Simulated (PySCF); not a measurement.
# One shape, several levels: YNH2Cl2 (SMILES [NH2][Y]([Cl])[Cl])

Wanted: a comparison of 6 runs (HF/3-21G, CAM-B3LYP/def2-SVP, M06-2X/def2-SVP, r2SCAN/def2-SVP, wB97M-V/def2-SVP, SCS-MP2/def2-SVP) of YNH2Cl2. The job is set up through a Python script.

Program for the calculation: PySCF 2.14.0.

1 further run of the same task is left out (set aside as unsound or not needed).

## Step 1: The molecule

YNH2Cl2: 6 atoms, total charge 0, spin state singlet. As SMILES, `[NH2][Y]([Cl])[Cl]`. One bond was lengthened or shortened from a relaxed shape.

Bond lengths: N1–Y2 2.101 Å, Y2–Cl3 3.203 Å, Y2–Cl4 2.464 Å, N1–H5 1.014 Å, N1–H6 1.014 Å. Angles: N1–Y2–Cl3 116.3°, N1–Y2–Cl4 116.3°, Cl3–Y2–Cl4 127.4°, Y2–N1–H5 126.6°, Y2–N1–H6 126.6°, H5–N1–H6 106.8°.

## Step 2: A single-point energy at HF/3-21G (run 1)

input.py

```python
from pyscf import gto

mol = gto.Mole()
mol.atom = '''
N     -0.716561     1.428145    -0.509410
Y     -0.300161    -0.631655    -0.514210
Cl     1.758900    -1.668400     1.709300
Cl    -1.446061    -1.972455    -2.234510
H     -0.333061     2.120545     0.123790
H     -1.338761     1.920045    -1.140510
'''
mol.charge = 0
mol.max_memory = 1860
mol.verbose = 3
mol.basis = '3-21g'
mol.build()

mf = mol.RHF()
mf.conv_tol = 1e-10
mf.kernel()
if not mf.converged:
    mf = mf.newton().run(mf.mo_coeff, mf.mo_occ)

e_tot = mf.e_tot
print('E = %.10f Eh' % e_tot)
```

Run with:

```
$ OMP_NUM_THREADS=1 python input.py
```

What it wrote:

```text
converged SCF energy = -4285.80024344917
E = -4285.8002434492 Eh
```

Run time: 1.1 s. Hardware: 1 thread of AMD EPYC 9R45 (Zen 5), shared host; peak memory 0.15 GiB.

## Step 3: The energy at CAM-B3LYP/def2-SVP (core potential) (run 2)

job.py

```python
from pyscf import gto, dft

system = gto.M(
    atom='''
N     -0.716561     1.428145    -0.509410
Y     -0.300161    -0.631655    -0.514210
Cl     1.758900    -1.668400     1.709300
Cl    -1.446061    -1.972455    -2.234510
H     -0.333061     2.120545     0.123790
H     -1.338761     1.920045    -1.140510
''',
    max_memory=1860,
    verbose=3,
    basis='def2-svp',
    spin=0,
    ecp={'Y': 'def2-svp'},
    charge=0,
)

mf = dft.RKS(system)
mf.xc = 'cam-b3lyp'
mf.grids.level = 5
mf.conv_tol = 1e-10
mf.kernel()
if not mf.converged:
    mf = mf.newton().run(mf.mo_coeff, mf.mo_occ)

e_final = mf.e_tot
print('Final energy', e_final)
```

Run with:

```
$ OMP_NUM_THREADS=1 python job.py
```

What it wrote:

```text
converged SCF energy = -1014.47452753071
Final energy -1014.4745275307141
```

Run time: 17 s. Hardware: 1 thread of AMD EPYC 9R45 (Zen 5), shared host; peak memory 0.47 GiB.

Runs 3 to 5 aren't shown in full; the table further down has their settings and results.

## Step 4: The energy at SCS-MP2/def2-SVP (core potential) (run 6)

job.py

```python
from pyscf import gto, scf, mp

mol = gto.Mole()
mol.atom = '''
N     -0.716561     1.428145    -0.509410
Y     -0.300161    -0.631655    -0.514210
Cl     1.758900    -1.668400     1.709300
Cl    -1.446061    -1.972455    -2.234510
H     -0.333061     2.120545     0.123790
H     -1.338761     1.920045    -1.140510
'''
mol.charge = 0
mol.ecp = {'Y': 'def2-svp'}
mol.max_memory = 1860
mol.basis = 'def2-svp'
mol.verbose = 4
mol.build()

myscf = scf.RHF(mol)
myscf.conv_tol = 1e-10
myscf.kernel()
if not myscf.converged:
    myscf = myscf.newton().run(myscf.mo_coeff, myscf.mo_occ)

pt = mp.MP2(myscf, frozen=11).run()
etot = myscf.e_tot + 1.2 * pt.e_corr_os + pt.e_corr_ss / 3
print('E(%s) = %.9f' % ('SCS-MP2', etot))
```

Run with:

```
$ OMP_NUM_THREADS=1 python job.py
```

What it wrote:

```text
PySCF version 2.14.0

[... 62 lines left out ...]
converged SCF energy = -1012.35630311944
[... 1 line left out ...]
******** <class 'pyscf.mp.mp2.RMP2'> ********
nocc = 16, nmo = 80
frozen orbitals 11
E(RMP2) = -1012.95322712647  E_corr = -0.596924007037508
E(SCS-RMP2) = -1012.93138058109  E_corr = -0.575077461653475
E_corr(same-spin) = -0.162959246297924
E_corr(oppo-spin) = -0.433964760739584
E(SCS-MP2) = -1012.931380581
```

It took 1.6 s on 1 thread of AMD EPYC 9R45 (Zen 5), shared host; peak memory 0.22 GiB.

## Step 5: All runs side by side

```
run                                level  core potential  integration grid   energy (Eh)  dipole moment (D) of the reference  HOMO energy (eV)  LUMO energy (eV)  wall time
  1                             HF/3-21G               –                 –  -4285.800243                                7.19            -10.17             -0.53      1.1 s
  2  CAM-B3LYP/def2-SVP (core potential)        def2-svp                 5  -1014.474528                                5.83             -8.14             -2.09       17 s
  3     M06-2X/def2-SVP (core potential)        def2-svp                 5  -1014.374883                                5.94             -8.16             -2.27       16 s
  4     r2SCAN/def2-SVP (core potential)        def2-svp                 5  -1014.443669                                5.86             -5.85             -3.25       18 s
  5    wB97M-V/def2-SVP (core potential)        def2-svp                 5  -1014.372750                                5.83             -9.06             -1.32       74 s
  6    SCS-MP2/def2-SVP (core potential)        def2-svp                 –  -1012.931381                                5.99             -9.99             -0.42      1.6 s
```

## Step 6: Outcome

| quantity | value |
| --- | --- |
| run 6: total energy | -1012.93138 Eh |
| run 6: dipole moment (Hartree–Fock density) | 5.99 D |
| run 6: HOMO energy (Hartree–Fock orbitals) | -9.99 eV |
| run 6: LUMO energy (Hartree–Fock orbitals) | -0.42 eV |
| run 6: HOMO–LUMO gap (Hartree–Fock orbitals) | 9.57 eV |
| run 6: correlation energy (11 core orbitals frozen) | -575.1 mEh |

Over runs 1, 2, 3, 4, 5 the dipole moment (its size) runs from 5.83 D (wB97M-V/def2-SVP) to 7.19 D (HF/3-21G). The two ends differ in method and basis and core potential. Over runs 1, 2, 3, 4, 5 the HOMO–LUMO gap runs from 2.60 eV (r2SCAN/def2-SVP) to 9.65 eV (HF/3-21G). Totals of different functionals can't be ranked against each other. Some runs of one species differ in core potentials or relativity; totals across that change don't compare. In run 1 relativity is left out where basis or elements ask for it. All runs together took 2.1 min, the longest 74 s.
